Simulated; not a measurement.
**AcC2 (CaC2 type): response to moved atoms and strain**

Aim: move atoms of AcC2 (CaC2 type) or strain its cell, and read the forces, the stress and the rise in energy. This structure was made by substitution into a known type, so it needn't be the compound's stable form.

Program: an electronic-structure code. Level of theory: DFT PBEsol, scalar-relativistic, plane waves, PAW. These are calculated values, not measurements.

## 1. The starting structure

The structure is tetragonal, space group I4/mmm (No. 139). The conventional cell has a = 4.038 Å, b = 4.038 Å, c = 6.752 Å, α = 90.00°, β = 90.00°, γ = 90.00°. Ac (site symmetry 4/mmm) has 10 C at 2.73 to 2.93 Å as nearest neighbours. C (site symmetry 4mm) has 1 C at 1.29 Å as nearest neighbours.

Coordinates:

```
CELL_PARAMETERS angstrom
-2.01888 2.01888 3.37618
2.01888 -2.01888 3.37618
2.01888 2.01888 -3.37618
ATOMIC_POSITIONS crystal
Ac 0.00000 0.00000 0.00000
C 0.40413 0.40413 0.00000
C 0.59587 0.59587 0.00000
```

This cell comes from an earlier session at PBEsol: 18.348 Å³/atom at -0.10 GPa, on a 12×12×12 mesh.

The changes: atom 3 (C) moved 0.02 Å along z; strain e6 = -0.02, atoms carried along.

## 2. Atom 3 (C) moved 0.02 Å along z

input.yaml reads:

```yaml
crystal:
  lattice:
    - [-2.0188771113, 2.0188771113, 3.376176963]
    - [2.0188771113, -2.0188771113, 3.376176963]
    - [2.0188771113, 2.0188771113, -3.376176963]
  atoms:
    - { symbol: Ac, position: [0.0, 0.0, 0.0] }
    - { symbol: C, position: [0.4041255387, 0.4041255387, 0.0] }
    - { symbol: C, position: [0.5988363913, 0.5988363913, 0.0] }
basis:
  ecutwfc: 600
  ecutrho_ratio: 5
kpoints:
  mp_grid: { grid: [12, 12, 12] }
hamiltonian:
  xc: pbesol
scf:
  occupations: { method: gaussian, width: 0.05 }
output:
  forces: true
  stress: true
  eigenvalues: true
```

What it wrote, shortened:

```text
Warning: RAYON_NUM_THREADS=4 ignored (pool sized by the plan → 4); use --threads N
[...]
Pseudopotentials: kind: paw
Pseudopotential: Ac, paw, valence charge 21, recommended cutoff 590 eV (normal), Ac.paw
Pseudopotential: C, paw, valence charge 4, recommended cutoff 420 eV (normal), C.paw
Functional definition: PBEsol
[...]
Crystal: 3 atoms, lattice volume = 55.043 Å³
Basis set: ecut = 600 eV, 1825 PW (Γ), exchange–correlation on 80×80×80 points (8 copies of the dense FFT grid, shifted against one another)
Bands: 19, of which v1, the nominal top of the filled ones, is band 15 counted from 1 (14 counted from 0)
Symmetry: 8 space group operations
Space group: I4mm (ITA 107), of the structure as read, at distance tolerance 3.8e-5 Å
k-points: 163 of 1728 (time reversal used)
[...]
SCF iter   1: F=—  HF=-16352.523057 eV  |F-HF|=—  |Δ(HF+E_count)|=         —  Δρ=6.38e-2  dr2=2.10e0  ethr=3.10e-3  ⟨swp⟩=12.2  Hψ=23072  notcnv=0
[...]
SCF iter   8: F=-16351.900423 eV  HF=-16351.900423 eV  |F-HF|=4.09e-10  |Δ(HF+E_count)|=   1.76e-7  Δρ=7.38e-6  dr2=3.93e-8  ethr=3.45e-10  ⟨swp⟩=10.7  Hψ=18384  notcnv=0
[...]
SCF converged after 8 iterations
Free energy (F): -16351.900423 eV
[...]
E sigma→0 (E₀):  -16351.899785 eV
Entropy (-TS):   -0.001276 eV (-0.425 meV/atom)
Fermi energy:    12.387890 eV
[...]
--- Forces (eV/Å), atoms counted from 1 ---
  atom   1  Ac     0.00000000     0.00000000     0.08060307
  atom   2  C     -0.00000000     0.00000000     1.09701209
  atom   3  C      0.00000000    -0.00000000    -1.17763312
[...]
--- Stress (GPa, compression-positive) ---
       -0.102172       0.000000      -0.000000
        0.000000      -0.102172       0.000000
       -0.000000       0.000000      -3.722596
  P = ⅓ Tr σ = -1.3090 GPa (-13.090 kbar)
--- Band table (eV; the first three rows and the last of 163) ---
  k-point 0: bands = ["-61.4174", "-61.4128", "-61.3655", "-61.3655", "-61.3536", "-22.3763", "-2.2634", "-1.9496", "-1.9496", "-1.8301", "7.1648", "7.4780", "9.1647", "9.1647", "12.3456", "12.3456", "13.1225", "14.8269", "15.9296"]
[...]
```

Wall time 7.9 s (4 threads of an x86-64 CPU, shared host); peak memory 0.66 GiB.

This gives: volume 18.348 Å³/atom, pressure -1.31 GPa, no gap.

Forces on the atoms, as numbers:

```csv
atom,x (eV/Å),y (eV/Å),z (eV/Å)
Ac1,0.000,0.000,0.081
C2,0.000,0.000,1.097
C3,0.000,0.000,-1.178
```

## 3. Strain e6 = -0.02, atoms carried along

input.yaml reads:

```yaml
crystal:
  lattice:
    - [-2.0390658824, 2.0390658824, 3.376176963]
    - [2.0390658824, -2.0390658824, 3.376176963]
    - [1.9986883402, 1.9986883402, -3.376176963]
  atoms:
    - { symbol: Ac, position: [0.0, 0.0, 0.0] }
    - { symbol: C, position: [0.4041255387, 0.4041255387, 0.0] }
    - { symbol: C, position: [0.5958744613, 0.5958744613, 0.0] }
basis:
  ecutwfc: 600
  ecutrho_ratio: 5
kpoints:
  mp_grid: { grid: [12, 12, 12] }
hamiltonian:
  xc: pbesol
scf:
  occupations: { method: gaussian, width: 0.05 }
output:
  forces: true
  stress: true
  eigenvalues: true
```

What it wrote, shortened:

```text
Warning: RAYON_NUM_THREADS=4 ignored (pool sized by the plan → 4); use --threads N
[...]
Pseudopotentials: kind: paw
Pseudopotential: Ac, paw, valence charge 21, recommended cutoff 590 eV (normal), Ac.paw
Pseudopotential: C, paw, valence charge 4, recommended cutoff 420 eV (normal), C.paw
Functional definition: PBEsol
[...]
Crystal: 3 atoms, lattice volume = 55.038 Å³
Basis set: ecut = 600 eV, 1817 PW (Γ), exchange–correlation on 80×80×80 points (8 copies of the dense FFT grid, shifted against one another)
Bands: 19, of which v1, the nominal top of the filled ones, is band 15 counted from 1 (14 counted from 0)
Symmetry: 8 space group operations
Space group: Fmmm (ITA 69), of the structure as read, at distance tolerance 3.8e-5 Å
k-points: 280 of 1728
[...]
SCF iter   1: F=—  HF=-16352.599393 eV  |F-HF|=—  |Δ(HF+E_count)|=         —  Δρ=6.67e-2  dr2=2.31e0  ethr=3.10e-3  ⟨swp⟩=12.3  Hψ=39712  notcnv=0
[...]
SCF iter   8: F=-16351.908178 eV  HF=-16351.908178 eV  |F-HF|=1.30e-9  |Δ(HF+E_count)|=   2.88e-8  Δρ=3.41e-6  dr2=9.63e-9  ethr=3.45e-10  ⟨swp⟩=9.6  Hψ=30418  notcnv=0
[...]
SCF converged after 8 iterations
Free energy (F): -16351.908178 eV
[...]
E sigma→0 (E₀):  -16351.907439 eV
Entropy (-TS):   -0.001479 eV (-0.493 meV/atom)
Fermi energy:    12.436946 eV
[...]
--- Forces (eV/Å), atoms counted from 1 ---
  atom   1  Ac     0.00000000     0.00000000    -0.00000000
  atom   2  C     -0.00000000     0.00000000    -0.00787824
  atom   3  C     -0.00000000     0.00000000     0.00787824
[...]
--- Stress (GPa, compression-positive) ---
       -0.036046       1.232077       0.000000
        1.232077      -0.036046       0.000000
        0.000000       0.000000      -0.050454
  P = ⅓ Tr σ = -0.0408 GPa (-0.408 kbar)
--- Band table (eV; the first three rows and the last of 280) ---
  k-point 0: bands = ["-61.4332", "-61.4293", "-61.3861", "-61.3775", "-61.3700", "-22.3900", "-2.3825", "-1.9811", "-1.9506", "-1.8332", "7.2218", "7.4624", "9.0174", "9.1481", "12.3133", "12.5177", "13.1108", "14.8047", "15.9265"]
[...]
```

It took 8.4 s on 4 threads of an x86-64 CPU, shared host; peak memory 0.81 GiB.

Read off: volume 18.346 Å³/atom, pressure -0.04 GPa, a metal on this mesh.

## 4. The distortions side by side

| change | change of free energy (meV/atom) | largest force (eV/Å) | largest change of stress (GPa) |
| --- | --- | --- | --- |
| atom 3 (C) moved 0.02 Å along z | 3.97 | 1.178 | 3.65 |
| strain e6 = -0.02, atoms carried along | 1.38 | 0.008 | 1.23 |

The strain e6 = -0.02 changes that stress component by +1.23 GPa (compression positive), a ratio of 62 GPa; that is a secant over a finite strain with the atoms carried along, not the elastic constant. No change lowers the energy by more than 0.5 meV/atom; other distortions weren't tried. Spin–orbit coupling is left out, though the cell holds Ac; in elements this heavy it can shift levels and gaps by tenths of an eV.
